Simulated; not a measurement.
# Ba3Mn: a trial structure relaxed, part 2 of 4

Where does Ba3Mn go from the start given, Cu3Au (L1_2) type (Pm-3m, No. 221)?

DFT PBE, scalar-relativistic, plane waves, PAW. The steps go on from the part before.

**4. Full relaxation**

File input.yaml:

```yaml
crystal:
  lattice:
    - [5.6419598216, 0.0, 0.0]
    - [0.0, 5.6419598216, 0.0]
    - [0.0, 0.0, 5.6419598216]
  atoms:
    - { symbol: Ba, position: [0.0, 0.5, 0.5], spin: -0.17 }
    - { symbol: Ba, position: [0.5, 0.0, 0.5], spin: -0.17 }
    - { symbol: Ba, position: [0.5, 0.5, 0.0], spin: -0.17 }
    - { symbol: Mn, position: [0.0, 0.0, 0.0], spin: 5.03 }
basis:
  ecutwfc: 420
kpoints:
  mp_grid: { grid: [8, 8, 8] }
hamiltonian:
  xc: pbe
scf:
  occupations: { method: gaussian, width: 0.1 }
output:
  forces: true
  stress: true
  eigenvalues: true
  populations: true
magnetization:
  spin_polarized: true
relax:
  adjacent_minimum: "off"
  f_tol: 0.01
  max_steps: 80
  cell: { stress_tol: 0.05 }
```

The run is started by

```console
$ dft run input.yaml --threads 1 --pin off --max-ram 2560MiB --backend cpu --events-out ev --progress --plain --runs-dir out
```

What it wrote:

```text
Warning: where an SCF of this run starts from atoms to list the orders of its open shells, Mn (site 3, from 0) starts with 5.00 μB on its 3d shell, in the place of the 5.03 μB that the deck gives it: its open shells can hold no more by Hund's first rule. To start from spheres of the given moment, type scf.initial_density.shell_occupations: []
Warning: RAYON_NUM_THREADS=1 ignored (pool sized by the plan → 1); use --threads N
[... 9 set-up lines as earlier in the session ...]
Crystal: 4 atoms, lattice volume = 179.593 Å³
Basis set: ecut = 420 eV, 3431 PW (Γ), exchange–correlation on 80×80×80 points (8 copies of the dense FFT grid, shifted against one another)
Bands: 31, of which v1, the nominal top of the filled ones, is band 23 counted from 1 (22 counted from 0)
[... 1 set-up line as earlier in the session ...]
Space group: Pm-3m (ITA 221), of the structure as read, at distance tolerance 5.6e-5 Å
Magnetic group: BNS 221.92 (UNI 1594), of the structure as read, at distance tolerance 5.6e-5 Å
k-points: 35 of 512
[... 6 set-up lines as earlier in the session ...]
Starting moments: Σ|m| = 5.54 μB on 4 of 4 sites
[... 2 set-up lines as earlier in the session ...]
SCF iter   1: F=—  HF=-21746.400534 eV  |F-HF|=—  |Δ(HF+E_count)|=         —  Δρ=2.44e-2 (↑2.44e-2 ↓9.07e-3)  dr2=5.55e0  dr2_m=1.64e-1  M=4.445 μB ∫|m|=5.287 μB  β_m=0.30  ethr=3.10e-3  ⟨swp⟩=9.0  Hψ=11593  notcnv=0
Mixer restart at iter 1: flushing history
preconditioner: auto → Kerker (q_TF=auto, 2.166 Å⁻¹)  [metal: Δε(μ)=0.003 eV  Ē_g=10.040 eV  σ=0.100 eV  W_gap=0.02  n_scr=26 (ndim 8)  ℏωp=15.4 eV  f_vac=0.000  D(μ)=5.94/eV (n_scr^D=32)]
spin=Collinear: Kerker preconditioning applied to the charge; magnetization (m = ρ↑ − ρ↓) channel mixes plain (no charge-response kernel on spin).
SCF iter   2: F=—  HF=-21745.797950 eV  |F-HF|=—  |Δ(HF+E_count)|=   6.03e-1  Δρ=9.04e-3 (↑9.04e-3 ↓6.99e-3)  dr2=2.26e0  dr2_m=1.21e-2  M=4.411 μB ∫|m|=5.382 μB  β_m=0.42  ethr=3.10e-3  ⟨swp⟩=3.0  Hψ=3735  notcnv=0  defer=111
SCF iter   3: F=—  HF=-21745.440721 eV  |F-HF|=—  |Δ(HF+E_count)|=   3.57e-1  Δρ=4.85e-3 (↑4.18e-3 ↓4.85e-3)  dr2=4.16e-1  dr2_m=6.96e-3  M=4.271 μB ∫|m|=5.375 μB  β_m=0.53  ethr=3.10e-3  ⟨swp⟩=2.9  Hψ=3264  notcnv=0  defer=124
SCF iter   4: F=—  HF=-21745.452955 eV  |F-HF|=—  |Δ(HF+E_count)|=   1.22e-2  Δρ=5.80e-3 (↑2.05e-3 ↓5.80e-3)  dr2=3.99e-2  dr2_m=2.41e-2  M=4.041 μB ∫|m|=5.345 μB  β_m=0.50  ethr=9.25e-4  ⟨swp⟩=3.1  Hψ=3862  notcnv=0  defer=128
SCF iter   5: F=—  HF=-21745.521422 eV  |F-HF|=—  |Δ(HF+E_count)|=         —  Δρ=3.33e-3 (↑3.33e-3 ↓6.49e-4)  dr2=3.88e-2  dr2_m=4.19e-3  M=3.876 μB ∫|m|=5.378 μB  β_m=0.76  ethr=8.86e-5  ⟨swp⟩=2.8  Hψ=4502  notcnv=0  defer=128
Mixer restart at iter 5: flushing history
SCF iter   6: F=—  HF=-21745.516498 eV  |F-HF|=—  |Δ(HF+E_count)|=   4.92e-3  Δρ=2.87e-3 (↑2.29e-3 ↓2.87e-3)  dr2=3.69e-2  dr2_m=5.61e-4  M=3.788 μB ∫|m|=5.367 μB  β_m=0.59  ethr=8.62e-5  ⟨swp⟩=2.7  Hψ=4598  notcnv=0  defer=129
SCF iter   7: F=—  HF=-21745.515649 eV  |F-HF|=—  |Δ(HF+E_count)|=   8.49e-4  Δρ=9.59e-4 (↑5.86e-4 ↓9.59e-4)  dr2=7.59e-4  dr2_m=9.22e-4  M=3.783 μB ∫|m|=5.384 μB  β_m=0.80  ethr=8.19e-5  ⟨swp⟩=2.4  Hψ=4148  notcnv=0  defer=126
SCF iter   8: F=—  HF=-21745.517255 eV  |F-HF|=—  |Δ(HF+E_count)|=   1.61e-3  Δρ=4.83e-4 (↑1.54e-4 ↓4.83e-4)  dr2=8.63e-4  dr2_m=8.75e-5  M=3.706 μB ∫|m|=5.407 μB  β_m=0.90  ethr=1.69e-6  ⟨swp⟩=2.1  Hψ=3640  notcnv=0  defer=126
SCF iter   9: F=—  HF=-21745.517371 eV  |F-HF|=—  |Δ(HF+E_count)|=   1.16e-4  Δρ=2.65e-4 (↑7.74e-5 ↓2.65e-4)  dr2=2.13e-4  dr2_m=2.00e-5  M=3.675 μB ∫|m|=5.434 μB  β_m=0.95  ethr=1.69e-6  ⟨swp⟩=2.0  Hψ=2801  notcnv=0  defer=127
SCF iter  10: F=—  HF=-21745.517411 eV  |F-HF|=—  |Δ(HF+E_count)|=   3.99e-5  Δρ=5.85e-5 (↑3.93e-5 ↓5.85e-5)  dr2=6.64e-6  dr2_m=2.98e-6  M=3.667 μB ∫|m|=5.439 μB  β_m=0.97  ethr=4.72e-7  ⟨swp⟩=1.9  Hψ=2623  notcnv=0  defer=127
SCF iter  11: F=—  HF=-21745.517445 eV  |F-HF|=—  |Δ(HF+E_count)|=   3.45e-5  Δρ=4.47e-5 (↑1.95e-5 ↓4.47e-5)  dr2=4.67e-6  dr2_m=9.29e-7  M=3.653 μB ∫|m|=5.449 μB  β_m=0.99  ethr=1.48e-8  ⟨swp⟩=2.3  Hψ=3836  notcnv=0  defer=127
SCF iter  12: F=—  HF=-21745.517453 eV  |F-HF|=—  |Δ(HF+E_count)|=   7.52e-6  Δρ=1.04e-5 (↑5.34e-6 ↓1.04e-5)  dr2=3.44e-7  dr2_m=6.80e-8  M=3.644 μB ∫|m|=5.456 μB  β_m=0.99  ethr=1.04e-8  ⟨swp⟩=2.1  Hψ=3385  notcnv=0  defer=127
SCF iter  13: F=—  HF=-21745.517453 eV  |F-HF|=—  |Δ(HF+E_count)|=   4.03e-7  Δρ=3.29e-6 (↑1.89e-6 ↓3.29e-6)  dr2=3.59e-8  dr2_m=4.99e-9  M=3.642 μB ∫|m|=5.457 μB  β_m=1.00  ethr=7.64e-10  ⟨swp⟩=2.2  Hψ=3391  notcnv=0  defer=127
SCF iter  14: F=-21745.517453 eV  HF=-21745.517453 eV  |F-HF|=2.33e-8  |Δ(HF+E_count)|=   4.28e-8  Δρ=2.64e-6 (↑5.85e-7 ↓2.64e-6)  dr2=2.80e-8  dr2_m=2.23e-9  M=3.641 μB ∫|m|=5.458 μB  ethr=7.98e-11  ⟨swp⟩=9.9  Hψ=11019  notcnv=0
SCF 1 converged in 14 iterations: F = -21745.517453 eV  dr2 = 2.80e-8
relax step   1: F+E_penalty+E_count = -21745.51745339 eV  Δ(F+E_penalty+E_count) = +0.000e0 eV  max|allowed force component| = 1.344e-29 eV/Å  Δτ_max = 0.0000 Å  P = +0.266 GPa  Ω = 179.593 Å³  (14 SCF iters, dr2 threshold 1.00e-7 eV, accepted)
Crystal: 4 atoms, lattice volume = 181.048 Å³
Basis set: ecut = 420 eV, 3575 PW (Γ), exchange–correlation on 80×80×80 points (8 copies of the dense FFT grid, shifted against one another)
Initial density: handed on by an earlier stage of this run
Starting moments: Σ|m| = 5.54 μB on 4 of 4 sites; this step starts from the density that it was given
Initial wavefunctions: those handed on with the density
iter 1 solved again at ethr=5.58e-7 eV; its pass at ethr=3.10e-3 eV (dr2=2.51e-4 eV) is discarded
SCF iter   1: F=—  HF=-21745.519388 eV  |F-HF|=—  |Δ(HF+E_count)|=         —  Δρ=3.24e-4 (↑3.24e-4 ↓1.86e-4)  dr2=1.96e-4  dr2_m=9.31e-5  M=3.641 μB ∫|m|=5.468 μB  β_m=0.65  ethr=5.58e-7  ⟨swp⟩=2.6  Hψ=11805  notcnv=0
preconditioner: auto → Kerker (q_TF=auto, 1.974 Å⁻¹)  [metal: Δε(μ)=0.013 eV  Ē_g=9.762 eV  σ=0.100 eV  W_gap=0.07  n_scr=26 (ndim 8)  ℏωp=15.4 eV  f_vac=0.000  D(μ)=7.44/eV (n_scr^D=80)]
spin=Collinear: Kerker preconditioning applied to the charge; magnetization (m = ρ↑ − ρ↓) channel mixes plain (no charge-response kernel on spin).
SCF iter   2: F=—  HF=-21745.519378 eV  |F-HF|=—  |Δ(HF+E_count)|=   9.48e-6  Δρ=7.54e-5 (↑7.54e-5 ↓7.44e-5)  dr2=3.27e-5  dr2_m=4.25e-6  M=3.640 μB ∫|m|=5.467 μB  β_m=0.53  ethr=4.34e-7  ⟨swp⟩=2.0  Hψ=2787  notcnv=0
SCF iter   3: F=—  HF=-21745.519375 eV  |F-HF|=—  |Δ(HF+E_count)|=   3.33e-6  Δρ=4.54e-5 (↑4.54e-5 ↓3.11e-5)  dr2=8.46e-6  dr2_m=1.82e-6  M=3.641 μB ∫|m|=5.466 μB  β_m=0.56  ethr=7.26e-8  ⟨swp⟩=2.1  Hψ=3649  notcnv=0
SCF iter   4: F=—  HF=-21745.519374 eV  |F-HF|=—  |Δ(HF+E_count)|=   1.11e-6  Δρ=1.16e-5 (↑1.16e-5 ↓1.15e-5)  dr2=6.26e-7  dr2_m=2.95e-8  M=3.642 μB ∫|m|=5.466 μB  β_m=0.70  ethr=1.88e-8  ⟨swp⟩=2.2  Hψ=3379  notcnv=0
SCF iter   5: F=—  HF=-21745.519376 eV  |F-HF|=—  |Δ(HF+E_count)|=   2.25e-6  Δρ=1.49e-5 (↑4.27e-6 ↓1.49e-5)  dr2=4.87e-7  dr2_m=1.27e-7  M=3.642 μB ∫|m|=5.466 μB  β_m=0.85  ethr=1.39e-9  ⟨swp⟩=2.0  Hψ=3739  notcnv=0
SCF iter   6: F=—  HF=-21745.519378 eV  |F-HF|=—  |Δ(HF+E_count)|=   2.12e-6  Δρ=7.12e-6 (↑2.60e-6 ↓7.12e-6)  dr2=1.69e-7  dr2_m=1.30e-8  M=3.643 μB ∫|m|=5.467 μB  β_m=0.92  ethr=1.08e-9  ⟨swp⟩=2.1  Hψ=3233  notcnv=0
SCF iter   7: F=-21745.519378 eV  HF=-21745.519378 eV  |F-HF|=9.31e-10  |Δ(HF+E_count)|=   1.84e-7  Δρ=5.57e-7 (↑5.57e-7 ↓5.18e-7)  dr2=1.25e-9  dr2_m=2.33e-10  M=3.643 μB ∫|m|=5.467 μB  ethr=3.75e-10  ⟨swp⟩=3.3  Hψ=9136  notcnv=0
SCF 2 converged in 7 iterations: F = -21745.519378 eV  dr2 = 1.25e-9
relax step   2: F+E_penalty+E_count = -21745.51937841 eV  Δ(F+E_penalty+E_count) = -1.925e-3 eV  max|allowed force component| = 2.227e-30 eV/Å  Δτ_max = 0.0000 Å  P = +0.172 GPa  Ω = 181.048 Å³  energy of the carried Pulay correction = -6.367e-5 eV  (7 SCF iters, dr2 threshold 1.77e-7 eV, accepted)
Crystal: 4 atoms, lattice volume = 183.785 Å³
Basis set: ecut = 420 eV, 3695 PW (Γ), exchange–correlation on 80×80×80 points (8 copies of the dense FFT grid, shifted against one another)
iter 1 solved again at ethr=1.48e-6 eV; its pass at ethr=3.10e-3 eV (dr2=6.64e-4 eV) is discarded
SCF iter   1: F=—  HF=-21745.520773 eV  |F-HF|=—  |Δ(HF+E_count)|=         —  Δρ=5.90e-4 (↑5.90e-4 ↓3.40e-4)  dr2=6.60e-4  dr2_m=3.15e-4  M=3.642 μB ∫|m|=5.487 μB  β_m=0.65  ethr=1.48e-6  ⟨swp⟩=2.3  Hψ=13279  notcnv=0
preconditioner: auto → Kerker (q_TF=auto, 1.969 Å⁻¹)  [metal: Δε(μ)=0.006 eV  Ē_g=9.774 eV  σ=0.100 eV  W_gap=0.04  n_scr=26 (ndim 8)  ℏωp=15.3 eV  f_vac=0.000  D(μ)=7.50/eV (n_scr^D=80)]
spin=Collinear: Kerker preconditioning applied to the charge; magnetization (m = ρ↑ − ρ↓) channel mixes plain (no charge-response kernel on spin).
SCF iter   2: F=—  HF=-21745.520758 eV  |F-HF|=—  |Δ(HF+E_count)|=   1.49e-5  Δρ=1.38e-4 (↑1.38e-4 ↓1.35e-4)  dr2=1.14e-4  dr2_m=1.45e-5  M=3.641 μB ∫|m|=5.484 μB  β_m=0.53  ethr=1.47e-6  ⟨swp⟩=2.0  Hψ=2609  notcnv=0
SCF iter   3: F=—  HF=-21745.520749 eV  |F-HF|=—  |Δ(HF+E_count)|=   9.78e-6  Δρ=7.80e-5 (↑7.80e-5 ↓5.61e-5)  dr2=2.72e-5  dr2_m=5.61e-6  M=3.642 μB ∫|m|=5.483 μB  β_m=0.57  ethr=2.53e-7  ⟨swp⟩=2.1  Hψ=3267  notcnv=0
SCF iter   4: F=—  HF=-21745.520746 eV  |F-HF|=—  |Δ(HF+E_count)|=   2.12e-6  Δρ=2.06e-5 (↑1.82e-5 ↓2.06e-5)  dr2=1.78e-6  dr2_m=1.10e-7  M=3.643 μB ∫|m|=5.483 μB  β_m=0.73  ethr=6.05e-8  ⟨swp⟩=2.2  Hψ=3021  notcnv=0
SCF iter   5: F=—  HF=-21745.520754 eV  |F-HF|=—  |Δ(HF+E_count)|=   7.68e-6  Δρ=2.72e-5 (↑8.98e-6 ↓2.72e-5)  dr2=1.50e-6  dr2_m=4.89e-7  M=3.643 μB ∫|m|=5.483 μB  β_m=0.73  ethr=3.95e-9  ⟨swp⟩=2.0  Hψ=3615  notcnv=0
SCF iter   6: F=—  HF=-21745.520760 eV  |F-HF|=—  |Δ(HF+E_count)|=   6.21e-6  Δρ=1.09e-5 (↑3.46e-6 ↓1.09e-5)  dr2=4.41e-7  dr2_m=5.67e-8  M=3.644 μB ∫|m|=5.484 μB  β_m=0.86  ethr=3.34e-9  ⟨swp⟩=2.1  Hψ=3225  notcnv=0
SCF iter   7: F=—  HF=-21745.520761 eV  |F-HF|=—  |Δ(HF+E_count)|=   9.14e-7  Δρ=1.50e-6 (↑1.50e-6 ↓1.01e-6)  dr2=6.28e-9  dr2_m=1.25e-9  M=3.645 μB ∫|m|=5.485 μB  β_m=0.93  ethr=9.81e-10  ⟨swp⟩=2.3  Hψ=3807  notcnv=0
SCF iter   8: F=-21745.520761 eV  HF=-21745.520761 eV  |F-HF|=8.14e-9  |Δ(HF+E_count)|=   1.37e-8  Δρ=1.66e-6 (↑7.12e-7 ↓1.66e-6)  dr2=1.18e-8  dr2_m=8.93e-10  M=3.645 μB ∫|m|=5.485 μB  ethr=1.40e-11  ⟨swp⟩=2.9  Hψ=7823  notcnv=0
SCF 3 converged in 8 iterations: F = -21745.520761 eV  dr2 = 1.18e-8
relax step   3: F+E_penalty+E_count = -21745.52076124 eV  Δ(F+E_penalty+E_count) = -1.383e-3 eV  max|allowed force component| = 1.808e-29 eV/Å  Δτ_max = 0.0000 Å  P = +0.005 GPa  Ω = 183.785 Å³  energy of the carried Pulay correction = -1.821e-4 eV  (8 SCF iters, dr2 threshold 7.43e-8 eV, accepted)
Initial wavefunctions: pseudopotential atomic-orbital guess (no wavefunctions were taken with the density)
iter 1 solved again at ethr=2.53e-7 eV; its pass at ethr=3.10e-3 eV (dr2=1.14e-4 eV) is discarded
SCF iter   1: F=—  HF=-21745.520940 eV  |F-HF|=—  |Δ(HF+E_count)|=         —  Δρ=1.22e-5 (↑4.49e-6 ↓1.22e-5)  dr2=1.33e-7  dr2_m=4.95e-8  M=3.645 μB ∫|m|=5.485 μB  β_m=0.65  ethr=2.53e-7  ⟨swp⟩=3.4  Hψ=18282  notcnv=0
preconditioner: auto → Kerker (q_TF=auto, 1.969 Å⁻¹)  [metal: Δε(μ)=0.002 eV  Ē_g=9.777 eV  σ=0.100 eV  W_gap=0.01  n_scr=26 (ndim 8)  ℏωp=15.3 eV  f_vac=0.000  D(μ)=7.50/eV (n_scr^D=80)]
spin=Collinear: Kerker preconditioning applied to the charge; magnetization (m = ρ↑ − ρ↓) channel mixes plain (no charge-response kernel on spin).
SCF iter   2: F=—  HF=-21745.520938 eV  |F-HF|=—  |Δ(HF+E_count)|=   1.94e-6  Δρ=4.57e-6 (↑2.56e-6 ↓4.57e-6)  dr2=2.73e-8  dr2_m=8.57e-9  M=3.645 μB ∫|m|=5.485 μB  β_m=0.65  ethr=2.96e-10  ⟨swp⟩=2.5  Hψ=4000  notcnv=0
SCF iter   3: F=—  HF=-21745.520938 eV  |F-HF|=—  |Δ(HF+E_count)|=   2.67e-8  Δρ=1.64e-6 (↑1.16e-6 ↓1.64e-6)  dr2=1.26e-8  dr2_m=2.31e-10  M=3.645 μB ∫|m|=5.485 μB  β_m=0.54  ethr=6.06e-11  ⟨swp⟩=2.0  Hψ=3213  notcnv=0
SCF iter   4: F=—  HF=-21745.520938 eV  |F-HF|=—  |Δ(HF+E_count)|=   9.31e-9  Δρ=1.51e-6 (↑2.46e-7 ↓1.51e-6)  dr2=5.11e-9  dr2_m=1.14e-9  M=3.645 μB ∫|m|=5.485 μB  β_m=0.77  ethr=2.79e-11  ⟨swp⟩=2.0  Hψ=2459  notcnv=0
SCF iter   5: F=—  HF=-21745.520938 eV  |F-HF|=—  |Δ(HF+E_count)|=   1.11e-8  Δρ=1.45e-6 (↑3.88e-7 ↓1.45e-6)  dr2=4.88e-9  dr2_m=1.35e-9  M=3.645 μB ∫|m|=5.485 μB  β_m=0.89  ethr=1.14e-11  ⟨swp⟩=2.0  Hψ=2613  notcnv=0
SCF iter   6: F=—  HF=-21745.520938 eV  |F-HF|=—  |Δ(HF+E_count)|=   1.39e-8  Δρ=5.50e-7 (↑9.58e-8 ↓5.50e-7)  dr2=1.14e-9  dr2_m=1.20e-10  M=3.645 μB ∫|m|=5.485 μB  β_m=0.90  ethr=1.08e-11  ⟨swp⟩=2.0  Hψ=3211  notcnv=0
SCF iter   7: F=—  HF=-21745.520938 eV  |F-HF|=—  |Δ(HF+E_count)|=   4.00e-9  Δρ=1.40e-7 (↑7.01e-8 ↓1.40e-7)  dr2=1.01e-10  dr2_m=3.79e-12  M=3.645 μB ∫|m|=5.485 μB  β_m=0.95  ethr=2.54e-12  ⟨swp⟩=2.0  Hψ=3201  notcnv=0
SCF iter   8: F=—  HF=-21745.520938 eV  |F-HF|=—  |Δ(HF+E_count)|=  1.35e-10  Δρ=3.82e-8 (↑7.88e-9 ↓3.82e-8)  dr2=6.36e-12  dr2_m=4.52e-13  M=3.645 μB ∫|m|=5.485 μB  β_m=0.98  ethr=1.00e-12  ⟨swp⟩=2.0  Hψ=2772  notcnv=0
SCF iter   9: F=-21745.520938 eV  HF=-21745.520938 eV  |F-HF|=1.46e-11  |Δ(HF+E_count)|=  1.09e-11  Δρ=6.16e-8 (↑7.73e-9 ↓6.16e-8)  dr2=1.46e-11  dr2_m=1.30e-12  M=3.645 μB ∫|m|=5.485 μB  ethr=1.00e-12  ⟨swp⟩=2.9  Hψ=7050  notcnv=0
SCF 4 converged in 9 iterations: F = -21745.520938 eV  dr2 = 1.46e-11
relax step   4: F+E_penalty+E_count = -21745.52093836 eV  Δ(F+E_penalty+E_count) = -1.771e-4 eV  max|allowed force component| = 1.828e-29 eV/Å  Δτ_max = 0.0000 Å  P = +0.005 GPa  Ω = 183.785 Å³  stress off target by 5.13e-3 GPa  SCF on the basis re-selected at this cell (its energy is not comparable with the rows above)  (9 SCF iters)
basis re-selected at this cell: Δ(F+E_penalty+E_count) = -1.771e-4 eV, ΔP = -0.000 GPa vs the last step (what re-selecting the basis moved, of the pressure what is left beyond the Pulay correction that the steps carried, after the strain that the cell walked since its last selection, with what the two solves' SCF thresholds leave and, on support functions, any second-order correction that the steps lacked; it is no measure of the basis error at this ecutwfc). This SCF's stress stands 5.13e-3 GPa from its target on what of the cell is left free (relax.cell.stress_tol is 5.00e-2 GPa) and its largest allowed force component is 1.83e-29 eV/Å (relax.f_tol is 1.00e-2 eV/Å): within both
SCF converged after 9 iterations
Magnetization: 3.6450 μB (24.3225 up, 20.6775 down)
Absolute magnetization: 5.4849 μB (∫|ρ↑−ρ↓|, with the PAW one-centre terms)
Spin contamination: 0.8863 ħ² per cell (⟨S²⟩ above its minimum at these occupations)
Per-site moments (μB) at R_I (Å): [(-0.1676822294028836, 1.6583615750038894), (-0.16768222940288405, 1.6583615750038894), (-0.16768222940288247, 1.6583615750038894), (4.548748329338963, 1.6583615750038894)]
Free energy (F): -21745.520938 eV
Harris-Foulkes:  -21745.520938 eV  (|F-HF|=1.46e-11)
Internal energy: -21745.483422 eV  (E = F + TS)
E sigma→0 (E₀):  -21745.502180 eV
Entropy (-TS):   -0.037516 eV (-9.379 meV/atom)
Fermi energy:    7.305961 eV
--- Per-component energies (eV) ---
  E_band       = -564.022117
  E_kinetic    = 798.757189
  E_local      = -3933.653787  (includes V_loc(G=0)·N_el)
  E_nonlocal   = 424.283598
  E_hartree    = 1552.642385
  E_xc         = -610.613511
  E_vxc        = -542.839330  (∫ρ·V_xc dr)
  E_paw        = -16984.069258  (= ΣΔE_a)
  E_vpaw       = -415.854298  (= ΣTr[D̂ρ^β])
  E_aug_tail   = -0.000014  (compensation charges beyond the density's cutoff)
  E_ewald      = -2992.830024
  E_smearing   = -0.037516  (= −TS)
  E_closure    = 0.000000  (closes the sum)
  Σ components = -21745.520938   (vs F -21745.520938, Δ=0.00e0)
--- Forces (eV/Å), atoms counted from 1 ---
  atom   1  Ba     0.00000000     0.00000000    -0.00000000
  atom   2  Ba    -0.00000000    -0.00000000     0.00000000
  atom   3  Ba    -0.00000000    -0.00000000     0.00000000
  atom   4  Mn     0.00000000    -0.00000000    -0.00000000
  max |Σ_I F_I| component: 2.89e-29 eV/Å
--- Stress (GPa, compression-positive) ---
        0.005130       0.000000      -0.000000
        0.000000       0.005130       0.000000
       -0.000000       0.000000       0.005130
  P = ⅓ Tr σ = 0.0051 GPa (0.051 kbar)
--- Band table (eV; the first three rows and the last of 70) ---
  k-point 0 ↑: bands = ["-74.6199", "-43.3583", "-43.3583", "-43.3583", "-21.2935", "-21.1483", "-21.1483", "-6.8320", "-6.8320", "-6.8320", "-6.3152", "-6.3152", "-6.3152", "-6.0813", "-6.0813", "-6.0813", "3.6349", "4.2035", "4.2035", "4.2350", "4.2350", "4.2350", "5.6906", "7.5990", "7.5990", "7.6930", "7.6930", "7.6930", "9.0629", "9.0629", "9.0629"]
  k-point 1 ↑: bands = ["-74.6199", "-43.3583", "-43.3583", "-43.3583", "-21.2886", "-21.1532", "-21.1483", "-6.8166", "-6.8166", "-6.8089", "-6.3217", "-6.3217", "-6.3186", "-6.1167", "-6.0933", "-6.0933", "3.7338", "4.2134", "4.2154", "4.2371", "4.2435", "4.2435", "5.7882", "7.4200", "7.7072", "7.7072", "7.7077", "7.7205", "8.9924", "8.9924", "8.9948"]
  k-point 2 ↑: bands = ["-74.6199", "-43.3583", "-43.3583", "-43.3583", "-21.2751", "-21.1669", "-21.1481", "-6.7751", "-6.7751", "-6.7413", "-6.3429", "-6.3429", "-6.3269", "-6.2139", "-6.1211", "-6.1211", "4.0040", "4.2364", "4.2422", "4.2526", "4.2644", "4.2644", "6.0299", "6.9548", "7.7075", "7.7075", "7.7941", "8.0215", "8.9661", "8.9661", "9.0483"]
  k-point 34 ↓: bands = ["-70.1246", "-38.9433", "-38.9433", "-38.9433", "-21.2467", "-21.2467", "-21.2467", "-7.2324", "-6.8380", "-6.8380", "-6.8380", "-6.1979", "-6.1979", "-6.1377", "-6.1377", "-6.1377", "4.9766", "6.4373", "6.4373", "6.4373", "8.0116", "8.0116", "8.2387", "8.2387", "8.2387", "8.2633", "8.2633", "8.2633", "9.1534", "9.1534", "9.1534"]
--- Relaxed structure (3 steps of the walk, 3 accepted, 1 SCFs on fresh bases) ---
  F+E_penalty+E_count = -21745.52093836 eV   max|allowed force component| = 1.828e-29 eV/Å   (the final SCF, on the basis selected at the relaxed cell)
  cell:  # Å, volume = 183.7853 Å³
    - [5.685521044094322, -1.940976272077761e-34, -2.246918268451775e-34]
    - [-3.2249295683359177e-34, 5.685521044094322, 0.0]
    - [-2.246918268451775e-34, 0.0, 5.685521044094322]
  atoms:
    - { symbol: Ba, position: [-1.4223263468124767e-36, 0.49999999999999994, 0.49999999999999994] }
    - { symbol: Ba, position: [0.49999999999999994, -6.66715474641941e-38, 0.49999999999999994] }
    - { symbol: Ba, position: [0.49999999999999994, 0.49999999999999994, -2.889100391361272e-37] }
    - { symbol: Mn, position: [-1.422326346232945e-36, -2.222384915386897e-38, 4.222531341705878e-37] }
--- Löwdin populations: 4 sites ---
  site symbol       q [e]    m [muB]
     0     Ba      9.1290    -0.0955
     1     Ba      9.1290    -0.0955
     2     Ba      9.1290    -0.0955
     3     Mn     15.0058     4.5475
  spilling = 0.057940 (of n_electrons = 45.000000)
```

Wall time 65 s (1 thread of Intel Xeon 6975P-C (Granite Rapids), shared host); peak memory 0.69 GiB.

Step by step:

```
step  E - E(step 1) (eV/cell)  largest force component (eV/Å)  pressure (GPa)  volume (Å³)
   1                   0.0000                          0.0000            0.27       179.59
   2                  -0.0019                          0.0000            0.17       181.05
   3                  -0.0033                          0.0000            0.01       183.79
   4                  -0.0035                          0.0000            0.01       183.79
```

Step 1 is the start. Step 4 repeats the geometry before it on a plane-wave basis chosen anew for that cell, so its energy need not be comparable with the rows above.

|  | before | after | change |
| --- | --- | --- | --- |
| a (Å) | 5.642 | 5.686 | +0.8 % |
| b (Å) | 5.642 | 5.686 | +0.8 % |
| c (Å) | 5.642 | 5.686 | +0.8 % |
| volume (Å³/atom) | 44.90 | 45.95 | +2.3 % |
| shortest distance (Å) | 3.989 | 4.020 | +0.8 % |
| space group (0.01 Å) | Pm-3m | Pm-3m | same |

Forces and stress were held to the start's 48 operations: a distortion of lower symmetry was not tested.

By site:

| atom | moment in the atom's sphere (μB) | Löwdin electrons |
| --- | --- | --- |
| Ba1 | -0.17 | 9.13 |
| Ba2 | -0.17 | 9.13 |
| Ba3 | -0.17 | 9.13 |
| Mn4 | 4.55 | 15.01 |

The Löwdin counts miss 2.61 of the 45 electrons, which the atomic orbitals do not span, so they are no charges.

(Part 2 of 4 ends here.)
